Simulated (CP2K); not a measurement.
# C2H4AlCl (SMILES C=[CH][AlH][Cl]) at BLYP-D3(BJ)/DZVP-MOLOPT-SR-GTH (core potential), part 2 of 2

CP2K 2026.2.

**3. The distorted shape at the same level**

Input file calc.inp:

```
&GLOBAL
    PROJECT_NAME calc
    RUN_TYPE ENERGY
    PRINT_LEVEL MEDIUM
&END

&FORCE_EVAL
    METHOD QUICKSTEP
    &DFT
        BASIS_SET_FILE_NAME BASIS_MOLOPT
        POTENTIAL_FILE_NAME GTH_POTENTIALS
        &QS
            METHOD GPW
            EPS_DEFAULT 1.0E-10
        &END
        &MGRID
            CUTOFF 400
            REL_CUTOFF 50
            NGRIDS 4
        &END
        ! isolated system
        &POISSON
            PERIODIC NONE
            POISSON_SOLVER MULTIPOLE
        &END
        &SCF
            SCF_GUESS ATOMIC
            EPS_SCF 1.0E-06
            MAX_SCF 80
            ADDED_MOS 3
            &DIAGONALIZATION
                ALGORITHM STANDARD
            &END
            &MIXING
                METHOD BROYDEN_MIXING
                ALPHA 0.3
                NBUFFER 8
            &END
        &END
        &XC
            &XC_FUNCTIONAL BLYP
            &END
            &VDW_POTENTIAL
                POTENTIAL_TYPE PAIR_POTENTIAL
                &PAIR_POTENTIAL
                    TYPE DFTD3(BJ)
                    PARAMETER_FILE_NAME dftd3.dat
                    REFERENCE_FUNCTIONAL BLYP
                    R_CUTOFF 15
                &END
            &END
        &END
        &PRINT
            &MOMENTS
                PERIODIC F
                REFERENCE COM
                MAX_MOMENT 1
            &END
            &MO ON
                ENERGIES T
                OCCUPATION_NUMBERS T
                NDIGITS 6
                &EACH
                    QS_SCF 0
                &END
                ADD_LAST NUMERIC
            &END
            &HIRSHFELD OFF
            &END
        &END
    &END
    &SUBSYS
        &CELL
            ABC 10.4 11.9 9.7
            PERIODIC NONE
        &END
        &COORD
            C     -1.285929     0.755287    -1.055191
            C     -0.469829    -0.069613    -0.394291
            Al    -0.645829    -1.985813    -0.531891
            Cl    -2.189629    -2.704613    -1.767491
            H     -2.081629     0.381787    -1.695591
            H     -1.202229     1.838487    -0.991191
            H      1.226800     0.936000     0.970800
            H      0.262371    -3.048313     0.197009
        &END
        &TOPOLOGY
            &CENTER_COORDINATES
            &END
        &END
        &KIND C
            BASIS_SET DZVP-MOLOPT-SR-GTH-q4
            POTENTIAL GTH-BLYP-q4
        &END
        &KIND Al
            BASIS_SET DZVP-MOLOPT-SR-GTH-q3
            POTENTIAL GTH-BLYP-q3
        &END
        &KIND Cl
            BASIS_SET DZVP-MOLOPT-SR-GTH-q7
            POTENTIAL GTH-BLYP-q7
        &END
        &KIND H
            BASIS_SET DZVP-MOLOPT-SR-GTH-q1
            POTENTIAL GTH-BLYP-q1
        &END
    &END
&END
```

On the command line:

```bash
$ OMP_NUM_THREADS=1 cp2k.psmp -i calc.inp -o calc.out
```

Log:

```text
CP2K| version string:                                       CP2K version 2026.2
 CP2K| Input file name                                                  calc.inp

 GLOBAL| Basis set file name                                        BASIS_MOLOPT
 GLOBAL| Potential file name                                      GTH_POTENTIALS
 GLOBAL| Coordinate file name                                      __STD_INPUT__
 GLOBAL| Method name                                                        CP2K
 GLOBAL| Project name                                                       calc
 GLOBAL| Run type                                                         ENERGY
 GLOBAL| FFT library                                                       FFTW3
 GLOBAL| Diagonalization library                                       ScaLAPACK
 GLOBAL| Global print level                                               MEDIUM
 GLOBAL| Total number of message passing processes                             1
 GLOBAL| Number of threads for this process                                    1
 GLOBAL| CPU model name           Intel(R) Xeon(R) Platinum 8259CL CPU @ 2.50GHz

 CELL| Volume [angstrom^3]:                                          1200.472000
 CELL| Vector a [angstrom]:      10.400     0.000     0.000   |a| =    10.400000
 CELL| Vector b [angstrom]:       0.000    11.900     0.000   |b| =    11.900000
 CELL| Vector c [angstrom]:       0.000     0.000     9.700   |c| =     9.700000
 CELL| Angle (b,c), alpha [degree]:                                    90.000000
 CELL| Angle (a,c), beta  [degree]:                                    90.000000
 CELL| Angle (a,b), gamma [degree]:                                    90.000000
 CELL| Numerically orthorhombic:                                             YES
 CELL| Periodicity                                                          NONE

 GENERATE|  Preliminary Number of Bonds generated:                             0
 GENERATE|  Achieved consistency in connectivity generation.

 PW_GRID| Information for grid number                                          1
 PW_GRID| Cutoff [a.u.]                                                     22.5
 PW_GRID| spherical cutoff:                                                   NO
 PW_GRID|   Bounds   1              0      49                Points:          50
 PW_GRID|   Bounds   2              0      49                Points:          50
 PW_GRID|   Bounds   3              0      49                Points:          50
 PW_GRID| Volume element (a.u.^3)  0.6481E-01     Volume (a.u.^3)      8101.1867
 PW_GRID| Grid span                                                    HALFSPACE

 DFT| Spin restricted Kohn-Sham (RKS) calculation                            RKS
 DFT| Multiplicity                                                             1
 DFT| Number of spin states                                                    1
 DFT| Charge                                                                   0
 DFT| Self-interaction correction (SIC)                                       NO
 DFT| Cutoffs: density                                              1.000000E-10
 DFT|          gradient                                             1.000000E-10
 DFT|          tau                                                  1.000000E-10
 DFT|          cutoff_smoothing_range                               0.000000E+00
 DFT| XC density smoothing                                                  NONE
 DFT| XC derivatives                                                          PW

 FUNCTIONAL| BECKE88:
 FUNCTIONAL| LYP:

 vdW POTENTIAL|                                                   Pair Potential
 vdW POTENTIAL|          DFT-D3 (Version 3.1)
 vdW POTENTIAL|          Potential Form: S. Grimme et al, JCP 132: 154104 (2010)
 vdW POTENTIAL|          BJ Damping: S. Grimme et al, JCC 32: 1456 (2011)
 vdW POTENTIAL|          Cutoff Radius [Bohr]:                             28.35
 vdW POTENTIAL|          s6 Scaling Factor:                               1.0000
 vdW POTENTIAL|          a1 Damping Factor:                               0.4298
 vdW POTENTIAL|          s8 Scaling Factor:                               2.6996
 vdW POTENTIAL|          a2 Damping Factor:                               4.2359
 vdW POTENTIAL|          Cutoff for CN calculation:                   0.1000E-05

 QS| Method:                                                                 GPW
 QS| Density plane wave grid type                        NON-SPHERICAL FULLSPACE
 QS| Number of grid levels:                                                    4
 QS| Density cutoff [a.u.]:                                                200.0
 QS| Multi grid cutoff [a.u.]: 1) grid level                               200.0
 QS|                           2) grid level                                66.7
 QS|                           3) grid level                                22.2
 QS|                           4) grid level                                 7.4
 QS| Grid level progression factor:                                          3.0
 QS| Relative density cutoff [a.u.]:                                        25.0
 QS| Interaction thresholds: eps_pgf_orb:                                1.0E-05
 QS|                         eps_filter_matrix:                          0.0E+00
 QS|                         eps_core_charge:                            1.0E-12
 QS|                         eps_rho_gspace:                             1.0E-10
 QS|                         eps_rho_rspace:                             1.0E-10
 QS|                         eps_gvg_rspace:                             1.0E-05
[... 160 lines left out ...]
  Step     Update method      Time    Convergence         Total energy    Change
[... 1 line left out ...]
  Decoupling Energy:                                               0.0000613724
[... 1 line left out ...]
  Decoupling Energy:                                               0.0000352124
[... 1 line left out ...]
  Decoupling Energy:                                               0.0000334120
[... 1 line left out ...]
  Decoupling Energy:                                               0.0000372968
[... 1 line left out ...]
  Decoupling Energy:                                               0.0000441466
[... 1 line left out ...]
  Decoupling Energy:                                               0.0000485710
[... 1 line left out ...]
  Decoupling Energy:                                               0.0000528625
[... 1 line left out ...]
  Decoupling Energy:                                               0.0000554558
[... 1 line left out ...]
  Decoupling Energy:                                               0.0000586223
[... 1 line left out ...]
  Decoupling Energy:                                               0.0000598627
[... 1 line left out ...]
  Decoupling Energy:                                               0.0000605742
[... 1 line left out ...]
  Decoupling Energy:                                               0.0000608699
[... 1 line left out ...]
  Decoupling Energy:                                               0.0000608925
[... 1 line left out ...]
  Decoupling Energy:                                               0.0000609007
[... 1 line left out ...]
  Decoupling Energy:                                               0.0000609240
[... 1 line left out ...]
  Decoupling Energy:                                               0.0000609271
[... 1 line left out ...]
  Decoupling Energy:                                               0.0000609340
[... 1 line left out ...]
  Decoupling Energy:                                               0.0000609328
[... 1 line left out ...]
  Decoupling Energy:                                               0.0000609349
[... 1 line left out ...]
  Decoupling Energy:                                               0.0000609385
[... 1 line left out ...]
  Decoupling Energy:                                               0.0000609431
[... 1 line left out ...]
  Decoupling Energy:                                               0.0000609437
[... 2 lines left out ...]
  *** SCF run converged in    22 steps ***

  Electronic density on regular grids:        -22.0000000000        0.0000000000
  Core density on regular grids:               21.9999999977       -0.0000000023
  Total charge density on r-space grids:       -0.0000000023
  Total charge density g-space grids:          -0.0000000023

  Overlap energy of the core charge distribution:               0.00000147459666
  Self energy of the core charge distribution:                -71.69953758379576
  Core Hamiltonian energy:                                     19.09996004574557
  Hartree energy:                                              30.43922867535130
  Exchange-correlation energy:                                 -8.34326882268101
  Dispersion energy:                                           -0.01359349738111

  Total energy:                                               -30.51720970816434

 MO| EIGENVALUES AND OCCUPATION NUMBERS
 MO|
 MO|  Index      Eigenvalue [a.u.]        Eigenvalue [eV]             Occupation
 MO|      1              -0.728066             -19.811696               2.000000
 MO|      2              -0.676152             -18.399030               2.000000
 MO|      3              -0.481137             -13.092415               2.000000
[... 10 lines of this table left out ...]
 MO|     14               0.002616               0.071177               0.000000
 MO| Sum:                                                              22.000000
 MO| E(Fermi):           -0.193020 a.u.         -5.252354 eV
 MO| Band gap:            0.085345 a.u.          2.322367 eV

 !-----------------------------------------------------------------------------!
                     Mulliken Population Analysis

 #  Atom  Element  Kind  Atomic population                           Net charge
       1     C        1          4.086796                             -0.086796
       2     C        1          4.139873                             -0.139873
       3     Al       2          2.740051                              0.259949
[... 4 lines of this table left out ...]
       8     H        4          0.944812                              0.055188
 # Total charge                             22.000000                 -0.000000

 !-----------------------------------------------------------------------------!

 ELECTRIC/MAGNETIC MOMENTS
  Reference Point [Bohr]              8.27304939      9.43981367      7.91404358
  Charges
    Electronic=    -22.00000000    Core=    22.00000000    Total=    -0.00000000
  Dipoles are based on the traditional operator.
  Dipole moment [Debye]
    X=  0.7557226E+00 Y=  0.1420447E+01 Z=  0.6044900E+00  Total=      1.7187770

 ENERGY| Total FORCE_EVAL ( QS ) energy [hartree]            -30.517209708164344

 MEMORY| Estimated peak process memory [MiB]                                1639

 -------------------------------------------------------------------------------
 ----                             MULTIGRID INFO                            ----
 -------------------------------------------------------------------------------
 count for grid        1:           9628          cutoff [a.u.]          200.00
 count for grid        2:           9747          cutoff [a.u.]           66.67
 count for grid        3:           5891          cutoff [a.u.]           22.22
 count for grid        4:           1335          cutoff [a.u.]            7.41
 total gridlevel count  :          26601

 -------------------------------------------------------------------------------
 -                                                                             -
 -                                T I M I N G                                  -
 -                                                                             -
 -------------------------------------------------------------------------------
 SUBROUTINE                       CALLS  ASD         SELF TIME        TOTAL TIME
                                MAXIMUM       AVERAGE  MAXIMUM  AVERAGE  MAXIMUM
 CP2K                                 1  1.0    0.179    0.179   59.839   59.839
 qs_energies                          1  2.0    0.000    0.000   58.715   58.715
 scf_env_do_scf                       1  3.0    0.000    0.000   57.567   57.567
 scf_env_do_scf_inner_loop           22  4.0    0.002    0.002   57.566   57.566
 qs_ks_update_qs_env                 22  5.0    0.000    0.000   38.599   38.599
 rebuild_ks_matrix                   22  6.0    0.000    0.000   38.597   38.597
 qs_ks_build_kohn_sham_matrix        22  7.0    0.003    0.003   38.597   38.597
 fft_wrap_pw1pw2                    401 10.1    0.008    0.008   35.655   35.655
 fft_wrap_pw1pw2_200                266 11.4    4.568    4.568   34.508   34.508
 qs_vxc_create                       22  8.0    0.001    0.001   28.214   28.214
 xc_vxc_pw_create                    22  9.0    0.472    0.472   28.213   28.213
 xc_pw_derive                       132 11.0    0.002    0.002   19.404   19.404
 fft3d_s                            402 12.1   16.945   16.945   16.972   16.972
 xc_rho_set_and_dset_create          22 10.0    1.271    1.271   14.047   14.047
 xc_pw_divergence                    22 10.0    0.001    0.001   13.487   13.487
 -------------------------------------------------------------------------------

 -------------------------------------------------------------------------------
```

Run time: 61 s. Hardware: 1 thread of Intel Xeon Platinum 8259CL at 2.50GHz (Skylake/Cascade Lake), shared host; peak memory 1.6 GiB.

**4. Outcome**

This closing draws on all 2 parts.

At BLYP-D3(BJ)/DZVP-MOLOPT-SR-GTH (core potential):

| quantity | value |
| --- | --- |
| first shape: total energy | -30.70527 Eh |
| first shape: dipole moment | 1.78 D |
| first shape: HOMO energy | -6.72 eV |
| first shape: LUMO energy | -2.11 eV |
| first shape: HOMO–LUMO gap | 4.62 eV |
| first shape: dispersion energy | -35.56 kJ/mol |
| distorted shape: total energy | -30.51721 Eh |
| distorted shape: dipole moment | 1.72 D |
| distorted shape: HOMO energy | -5.25 eV |
| distorted shape: LUMO energy | -2.93 eV |
| distorted shape: HOMO–LUMO gap | 2.32 eV |
| distorted shape: dispersion energy | -35.69 kJ/mol |
| energy change with the C2–H7 bond stretched from 1.090 to 2.399 Å | 5.117 eV |

What this shows: With the C2–H7 bond stretched from 1.090 to 2.399 Å the energy rises by 5.12 eV (118 kcal/mol). The first shape isn't relaxed at this level, so the change isn't measured from a minimum. A restricted reference can't describe the breaking bond well at this length.
